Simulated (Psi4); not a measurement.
**C2F6O (SMILES FC(F)(F)OC(F)(F)F) at BHLYP/def2-SVP**

What is the vertical ionisation energy of C2F6O at BHLYP/def2-SVP? 

The calculation is run with Psi4 1.11.

**1. The structure to begin with**

The species is C2F6O (9 atoms), meant as a singlet with charge 0. As SMILES, `FC(F)(F)OC(F)(F)F`. The shape is that of a PBE0-D4/def2-TZVP optimisation.

Bond lengths: F1–C2 1.316 Å, C2–F3 1.325 Å, C2–F4 1.324 Å, C2–O5 1.371 Å, O5–C6 1.371 Å, C6–F7 1.316 Å, C6–F8 1.324 Å, C6–F9 1.325 Å. Some angles: F1–C2–F3 109.4°, F1–C2–F4 108.9°, F1–C2–O5 106.5°, F3–C2–F4 108.3°, F3–C2–O5 112.3°, F4–C2–O5 111.4°, C2–O5–C6 120.1°, O5–C6–F7 106.5°, O5–C6–F8 111.4°, O5–C6–F9 112.3°.

**2. The energy at BHLYP/def2-SVP**

File c2f6o.in:

```
memory 2200 MB

molecule molecule1 {
  0 1
  F      2.076690    -0.384510    -0.999750
  C      0.777760    -0.429490    -0.791080
  F      0.159870     0.303300    -1.706270
  F      0.367380    -1.682330    -0.915040
  O      0.570650     0.041580     0.479900
  C     -0.682950     0.436400     0.870810
  F     -0.666110     0.487120     2.186080
  F     -0.980110     1.637760     0.399820
  F     -1.623170    -0.409820     0.475530
  symmetry c1
  no_reorient
  no_com
}

set {
  basis def2-SVP
  puream true
  e_convergence 1e-09
  d_convergence 1e-08
  scf_type pk
  dft_radial_points 99
  dft_spherical_points 590
}

result, w = energy('bhhlyp', return_wfn=True)
oeprop(w, 'LOWDIN_CHARGES', 'WIBERG_LOWDIN_INDICES', 'MULLIKEN_CHARGES', title='BHHLYP')
print_variables()
```

Launch:

```
$ psi4 c2f6o.in c2f6o.out -n 1
```

c2f6o.out:

```text
Psi4 1.11 release

   => Loading Basis Set <=

    Name: DEF2-SVP
    Role: ORBITAL
    Keyword: BASIS

         ---------------------------------------------------------
                                   SCF
                              RKS Reference
                        1 Threads,   2098 MiB Core
         ---------------------------------------------------------

  ==> Geometry <==

    Molecular point group: c1
    Full point group: C1

    Geometry (in Angstrom), charge = 0, multiplicity = 1:

       Center              X                  Y                   Z               Mass
    ------------   -----------------  -----------------  -----------------  -----------------
         F            2.076690000000    -0.384510000000    -0.999750000000    18.998403162730
         C            0.777760000000    -0.429490000000    -0.791080000000    12.000000000000
         F            0.159870000000     0.303300000000    -1.706270000000    18.998403162730
         F            0.367380000000    -1.682330000000    -0.915040000000    18.998403162730
         O            0.570650000000     0.041580000000     0.479900000000    15.994914619570
         C           -0.682950000000     0.436400000000     0.870810000000    12.000000000000
         F           -0.666110000000     0.487120000000     2.186080000000    18.998403162730
         F           -0.980110000000     1.637760000000     0.399820000000    18.998403162730
         F           -1.623170000000    -0.409820000000     0.475530000000    18.998403162730

  Running in c1 symmetry.

  Rotational constants: A =      0.09930  B =      0.03990  C =      0.03942 [cm^-1]
  Rotational constants: A =   2976.88111  B =   1196.23069  C =   1181.91597 [MHz]
  Nuclear repulsion =  565.577163654716742

  Charge       = 0
  Multiplicity = 1
  Electrons    = 74
  Nalpha       = 37
  Nbeta        = 37

  ==> Algorithm <==

  SCF Algorithm Type is PK.
  DIIS enabled.
  MOM disabled.
  Fractional occupation disabled.
  Guess Type is SAD.
  Energy threshold   = 1.00e-09
  Density threshold  = 1.00e-08
  Integral threshold = 1.00e-12

  ==> Primary Basis <==

  Basis Set: DEF2-SVP
    Blend: DEF2-SVP
    Number of shells: 54
    Number of basis functions: 126
    Number of Cartesian functions: 135
    Spherical Harmonics?: true
    Max angular momentum: 2

  ==> DFT Potential <==

   => LibXC <=

    Version 7.1.2

   => Composite Functional: BHANDHLYP <=

    BHandHLYP Hyb-GGA Exchange-Correlation Functional

    Defined through Gaussian implementation.

    Deriv               =              1
    GGA                 =           TRUE
    Meta                =          FALSE

    Exchange Hybrid     =           TRUE
    MP2 Hybrid          =          FALSE

   => Exchange Functionals <=

    0.5000         Becke 88

   => Exact (HF) Exchange <=

    0.5000               HF

   => Correlation Functionals <=

    1.0000   Lee, Yang & Parr

   => LibXC Density Thresholds  <==

    XC_HYB_GGA_XC_BHANDHLYP:  1.00E-15

   => Molecular Quadrature <=

    Radial Scheme          =       TREUTLER
    Pruning Scheme         =           NONE
    Nuclear Scheme         =       TREUTLER

    Blocking Scheme        =         OCTREE
    BS radius alpha        =              1
    Pruning alpha          =              1
    Radial Points          =             99
    Spherical Points       =            590
    Total Points           =         495012
    Total Blocks           =           3571
    Max Points             =            256
    Max Functions          =            121
    Weights Tolerance      =       1.00E-15

  ==> Integral Setup <==

  Using in-core PK algorithm.
   Calculation information:
      Number of atoms:                   9
      Number of AO shells:              54
      Number of primitives:            108
      Number of atomic orbitals:       135
      Number of basis functions:       126

      Integral cutoff                 1.00e-12
      Number of threads:                 1

  Performing in-core PK
  Using 64024002 doubles for integral storage.
  We computed 847213 shell quartets total.
  Whereas there are 1103355 unique shell quartets.

  ==> DiskJK: Disk-Based J/K Matrices <==

    J tasked:                  Yes
    K tasked:                  Yes
    wK tasked:                  No
    Memory [MiB]:             1416
    Schwarz Cutoff:          1E-12

  Cached 11.1% of DFT collocation blocks in 0.143 [GiB].

  Minimum eigenvalue in the overlap matrix is 8.0983996834E-03.
  Reciprocal condition number of the overlap matrix is 1.8071132932E-03.
    Using symmetric orthogonalization.

  ==> Pre-Iterations <==

  SCF Guess: Superposition of Atomic Densities via on-the-fly atomic UHF (no occupation information).

   -------------------------
    Irrep   Nso     Nmo
   -------------------------
     A        126     126
   -------------------------
    Total     126     126
   -------------------------

  ==> Iterations <==

                        Total Energy        Delta E     RMS |[F,P]|

   @RKS iter SAD:  -749.39182481665898   -7.49392e+02   0.00000e+00
   @RKS iter   1:  -749.42082942717070   -2.90046e-02   6.40569e-03 ADIIS/DIIS
   @RKS iter   2:  -749.41791991378545    2.90951e-03   6.70442e-03 ADIIS/DIIS
   @RKS iter   3:  -749.64231198811513   -2.24392e-01   1.94971e-04 ADIIS/DIIS
   @RKS iter   4:  -749.64249454225524   -1.82554e-04   1.58850e-04 ADIIS/DIIS
   @RKS iter   5:  -749.64262958815209   -1.35046e-04   2.05055e-05 DIIS
   @RKS iter   6:  -749.64263245053871   -2.86239e-06   4.53694e-06 DIIS
   @RKS iter   7:  -749.64263256351626   -1.12978e-07   2.28346e-06 DIIS
   @RKS iter   8:  -749.64263259060056   -2.70843e-08   4.67433e-07 DIIS
   @RKS iter   9:  -749.64263259178483   -1.18428e-09   3.35893e-08 DIIS
   @RKS iter  10:  -749.64263259179722   -1.23919e-11   4.45327e-09 DIIS
  Energy and wave function converged.

  ==> Post-Iterations <==

   Electrons on quadrature grid:
      Ntotal   =   73.9999994711 ; deviation = -5.289e-07

    Orbital Energies [Eh]
    ---------------------

    Doubly Occupied:

       1A    -25.385946     2A    -25.385880     3A    -25.380564
       4A    -25.380537     5A    -25.379602     6A    -25.379523
       7A    -19.799580     8A    -10.950051     9A    -10.950039
      10A     -1.532066    11A     -1.514631    12A     -1.419615
      13A     -1.417785    14A     -1.414245    15A     -1.411664
      16A     -1.285032    17A     -0.906975    18A     -0.819467
      19A     -0.782551    20A     -0.759085    21A     -0.755590
      22A     -0.735494    23A     -0.728705    24A     -0.655538
      25A     -0.620332    26A     -0.614702    27A     -0.609432
      28A     -0.604115    29A     -0.580163    30A     -0.579406
      31A     -0.563559    32A     -0.560118    33A     -0.556448
      34A     -0.545765    35A     -0.545171    36A     -0.525144
      37A     -0.491543

    Virtual:

      38A      0.197325    39A      0.209550    40A      0.212121
      41A      0.220358    42A      0.261953    43A      0.265949
      44A      0.276745    45A      0.365858    46A      0.373256
      47A      0.409167    48A      0.448094    49A      0.459367
      50A      0.500997    51A      0.527625    52A      0.553620
      53A      0.664421    54A      0.972271    55A      1.021356
      56A      1.108295    57A      1.112630    58A      1.130416
      59A      1.144457    60A      1.162727    61A      1.168860
      62A      1.232284    63A      1.234714    64A      1.312143
      65A      1.312665    66A      1.364196    67A      1.394469
      68A      1.395439    69A      1.428012    70A      1.457448
      71A      1.493769    72A      1.502832    73A      1.515177
      74A      1.558412    75A      1.580776    76A      1.598533
      77A      1.625263    78A      1.674234    79A      1.743022
      80A      1.818072    81A      1.852689    82A      1.880359
      83A      1.899869    84A      1.971822    85A      1.987767
      86A      2.007285    87A      2.030278    88A      2.064259
      89A      2.074038    90A      2.162144    91A      2.266958
      92A      2.772167    93A      2.816592    94A      2.835578
      95A      3.093947    96A      3.095128    97A      3.114123
      98A      3.123504    99A      3.126617   100A      3.131151
     101A      3.134750   102A      3.137648   103A      3.137788
     104A      3.144075   105A      3.144112   106A      3.153343
     107A      3.154446   108A      3.163598   109A      3.184501
     110A      3.231070   111A      3.309117   112A      3.376251
     113A      3.398281   114A      3.401787   115A      3.548652
     116A      3.584642   117A      3.674110   118A      3.702130
     119A      3.720785   120A      3.768782   121A      3.842145
     122A      3.860817   123A      3.959394   124A      3.986148
     125A      3.994486   126A      4.003429

    Final Occupation by Irrep:
              A
    DOCC [    37 ]
    NA   [    37 ]
    NB   [    37 ]

  @RKS Final Energy:  -749.64263259179722

   => Energetics <=

    Nuclear Repulsion Energy =            565.5771636547167418
    One-Electron Energy =               -2164.8025896923022628
    Two-Electron Energy =                 892.0975134470926378
    DFT Exchange-Correlation Energy =     -42.5147200013043047
    Empirical Dispersion Energy =           0.0000000000000000
    VV10 Nonlocal Energy =                  0.0000000000000000
    Total Energy =                       -749.6426325917972235

Computation Completed

Properties will be evaluated at   0.000000,   0.000000,   0.000000 [a0]

Properties computed using the SCF density matrix

 Multipole Moments:

 ------------------------------------------------------------------------------------
     Multipole            Electronic (a.u.)      Nuclear  (a.u.)        Total (a.u.)
 ------------------------------------------------------------------------------------

 L = 1.  Multiply by 2.5417464519 to convert [e a0] to [Debye]
 Dipole X            :          1.5970391           -1.6156969           -0.0186578
 Dipole Y            :          0.1162124           -0.1175788           -0.0013664
 Dipole Z            :          1.3431937           -1.3588832           -0.0156894
 Magnitude           :                                                    0.0244160

 ------------------------------------------------------------------------------------

	total time  =         24 seconds =       0.40 minutes

Properties will be evaluated at   0.000000,   0.000000,   0.000000 [a0]

Properties computed using the BHHLYP density matrix

  Mulliken Charges: (a.u.)
   Center  Symbol    Alpha    Beta     Spin     Total
       1     F     4.58389  4.58389  0.00000 -0.16779
       2     C     2.64119  2.64119  0.00000  0.71761
       3     F     4.59553  4.59553  0.00000 -0.19106
       4     F     4.59153  4.59153  0.00000 -0.18307
       5     O     4.17570  4.17570  0.00000 -0.35139
       6     C     2.64119  2.64119  0.00000  0.71762
       7     F     4.58389  4.58389  0.00000 -0.16779
       8     F     4.59153  4.59153  0.00000 -0.18307
       9     F     4.59553  4.59553  0.00000 -0.19106

   Total alpha = 37.00000, Total beta = 37.00000, Total charge = -0.00000

  Lowdin Charges: (a.u.)
   Center  Symbol    Alpha    Beta     Spin     Total
       1     F     4.51987  4.51987  0.00000 -0.03975
       2     C     2.89528  2.89528  0.00000  0.20944
       3     F     4.52808  4.52808  0.00000 -0.05616
       4     F     4.52788  4.52788  0.00000 -0.05576
       5     O     4.05778  4.05778  0.00000 -0.11556
       6     C     2.89527  2.89527  0.00000  0.20945
       7     F     4.51987  4.51987  0.00000 -0.03975
       8     F     4.52788  4.52788  0.00000 -0.05576
       9     F     4.52808  4.52808  0.00000 -0.05616

  Total alpha = 37.00000, Total beta = 37.00000, Total charge =  0.00000

  Wiberg Bond Indices using Orthogonal Lowdin Orbitals:

  Irrep: 1 Size: 9 x 9

                 1                   2                   3                   4                   5

    1     0.00000000000000     1.35973934155095     0.05913319628514     0.06055089385539     0.05669320830403
    2     1.35973934155095     0.00000000000000     1.33626295020612     1.34491874285676     1.21999796466560
    3     0.05913319628514     1.33626295020612     0.00000000000000     0.06080913267840     0.05961025846306
    4     0.06055089385539     1.34491874285676     0.06080913267840     0.00000000000000     0.05937782083024
    5     0.05669320830403     1.21999796466560     0.05961025846306     0.05937782083024     0.00000000000000
    6     0.01297498999016     0.08039178569343     0.01655624142412     0.00692622538467     1.21999154232659
    7     0.00127492787493     0.01297405456694     0.00096869151852     0.00050905834486     0.05669268289064
    8     0.00050917999158     0.00692533720376     0.00354695453862     0.00080902426837     0.05937766722809
    9     0.00096864745941     0.01655848432646     0.00211040657920     0.00354864351910     0.05960913937846

                 6                   7                   8                   9

    1     0.01297498999016     0.00127492787493     0.00050917999158     0.00096864745941
    2     0.08039178569343     0.01297405456694     0.00692533720376     0.01655848432646
    3     0.01655624142412     0.00096869151852     0.00354695453862     0.00211040657920
    4     0.00692622538467     0.00050905834486     0.00080902426837     0.00354864351910
    5     1.21999154232659     0.05669268289064     0.05937766722809     0.05960913937846
    6     0.00000000000000     1.35973829105268     1.34491215647327     1.33625877414268
    7     1.35973829105268     0.00000000000000     0.06055064268708     0.05913346373363
    8     1.34491215647327     0.06055064268708     0.00000000000000     0.06080912307938
    9     1.33625877414268     0.05913346373363     0.06080912307938     0.00000000000000

  Atomic Valences:

 #  #
 Irrep: 1
      1:    1.551844385311607
      2:    5.377768661070021
      3:    1.538997831693174
      4:    1.537449541737793
      5:    2.791350284086699
      6:    5.377750006487591
      7:    1.551841812669281
      8:    1.537440085470140
      9:    1.538996682218323

  Variable Map:
  ----------------------------------------------------------------------------
  "CURRENT ENERGY"              =>    -749.642632591797
  "CURRENT REFERENCE ENERGY"    =>    -749.642632591797
  "DD SOLVATION ENERGY"         =>       0.000000000000
  "DFT FUNCTIONAL TOTAL ENERGY" =>    -749.642632591797
  "DFT TOTAL ENERGY"            =>    -749.642632591797
  "DFT VV10 ENERGY"             =>       0.000000000000
  "DFT XC ENERGY"               =>     -42.514720001304
  "GRID ELECTRONS ALPHA"        =>      36.999999735535
  "GRID ELECTRONS BETA"         =>      36.999999735535
  "GRID ELECTRONS TOTAL"        =>      73.999999471070
  "NUCLEAR REPULSION ENERGY"    =>     565.577163654717
  "ONE-ELECTRON ENERGY"         =>   -2164.802589692302
  "PCM POLARIZATION ENERGY"     =>       0.000000000000
  "PE ENERGY"                   =>       0.000000000000
  "SCF ITERATION ENERGY"        =>    -749.642632591797
  "SCF ITERATIONS"              =>      10.000000000000
  "SCF TOTAL ENERGY"            =>    -749.642632591797
  "TWO-ELECTRON ENERGY"         =>     892.097513447093
  "XC GRID RADIAL POINTS"       =>      99.000000000000
  "XC GRID SPHERICAL POINTS"    =>     590.000000000000
  "XC GRID TOTAL POINTS"        =>  495012.000000000000

  Array Variable Map:
  ----------------------------------------------------------------------------
  "CURRENT DIPOLE"              =>      -0.018657833860 ... -0.015689445452 1 by 3
  "SCF DIPOLE"                  =>      -0.018657833860 ... -0.015689445452 1 by 3
  "SCF TOTAL ENERGIES"          =>    -749.391824816659 ... -749.642632591797 1 by 11

    Psi4 run time: 0:00:23.20
```

It took 24 s on 1 thread of Intel Xeon Platinum 8375C at 2.90GHz (Ice Lake), shared host; peak memory 0.87 GiB.

(Part 1 of 2 ends here.)
